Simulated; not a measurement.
# GdPd3: the cost of one run

Computed with an electronic-structure code (DFT PBE+U (U_eff = 6 eV on Gd 4f), scalar-relativistic, plane waves, PAW, unless a step's input says otherwise).

2 further runs of the same task are left out: 2 that didn't finish. Runs told in other sessions of the task aren't counted.

### Step 1. The starting structure

Symmetry: Pm-3m, No. 221, cubic system. Conventional cell: a = 4.155 Å, b = 4.155 Å, c = 4.155 Å, α = 90.00°, β = 90.00°, γ = 90.00°. Gd (site symmetry m-3m) has 12 Pd at 2.94 Å in its first shell of neighbours. Around Pd (site symmetry 4/mmm) lie 4 Gd at 2.94 Å and 8 Pd at 2.94 Å.

As a file:

```
Gd Pd
1.0
     4.15456    0.00000    0.00000
     0.00000    4.15456    0.00000
     0.00000    0.00000    4.15456
Gd Pd
1 3
Cartesian
  0.0000 0.0000 0.0000
  0.0000 2.0773 2.0773
  2.0773 2.0773 0.0000
  2.0773 0.0000 2.0773
```

An earlier run at PBE+U (U_eff = 6 eV on Gd 4f) left this cell at 17.927 Å³/atom and 0.00 GPa (8×8×8 mesh).

The changes: atom 1 (Gd) moved 0.02 Å along x; strain e4 = +0.01, atoms carried along; all atoms moved at random (σ = 0.1 Å), cell strained at random (1 %).

### Step 2. Atom 1 (Gd) moved 0.02 Å along x

Input file input.yaml:

```yaml
crystal:
  lattice:
    - [4.1545574976, 0.0, 0.0]
    - [0.0, 4.1545574976, 0.0]
    - [0.0, 0.0, 4.1545574976]
  atoms:
    - { symbol: Gd, position: [0.0048139904, 0.0, 0.0], spin: 7.73 }
    - { symbol: Pd, position: [0.0, 0.5, 0.5] }
    - { symbol: Pd, position: [0.5, 0.5, 0.0] }
    - { symbol: Pd, position: [0.5, 0.0, 0.5] }
basis:
  ecutwfc: 420
  ecutrho_ratio: 4
kpoints:
  mp_grid: { grid: [8, 8, 8] }
hamiltonian:
  xc: pbe
  hubbard: { sites: [{ species: Gd, l: f, u_eff: 6.0 }] }
scf:
  occupations: { method: gaussian, width: 0.05 }
  lower_state_search: "off"
output:
  forces: true
  stress: true
  eigenvalues: true
  populations: true
  hubbard: { sites: [{ species: Gd, l: f }] }
  write_density: true
  write_potential: true
  elf: true
  volumetric_format: npy
magnetization:
  spin_polarized: true
checkpoint:
  read: start.run
  write: ck
  compress: false
  write_wavefunctions: false
  write_every: 100000
```

start.run holds the converged state of the cell before the atoms were moved.

On the command line:

```
dft run input.yaml --threads 4 --pin off --max-ram 7168MiB --backend cpu --events-out ev --progress --plain --runs-dir out
```

**Question.** How long does this run take on 4 threads of AMD EPYC 9R45 (Zen 5), shared host, and how much memory does it need?

About 5 s, with a peak of 0.8 GiB.
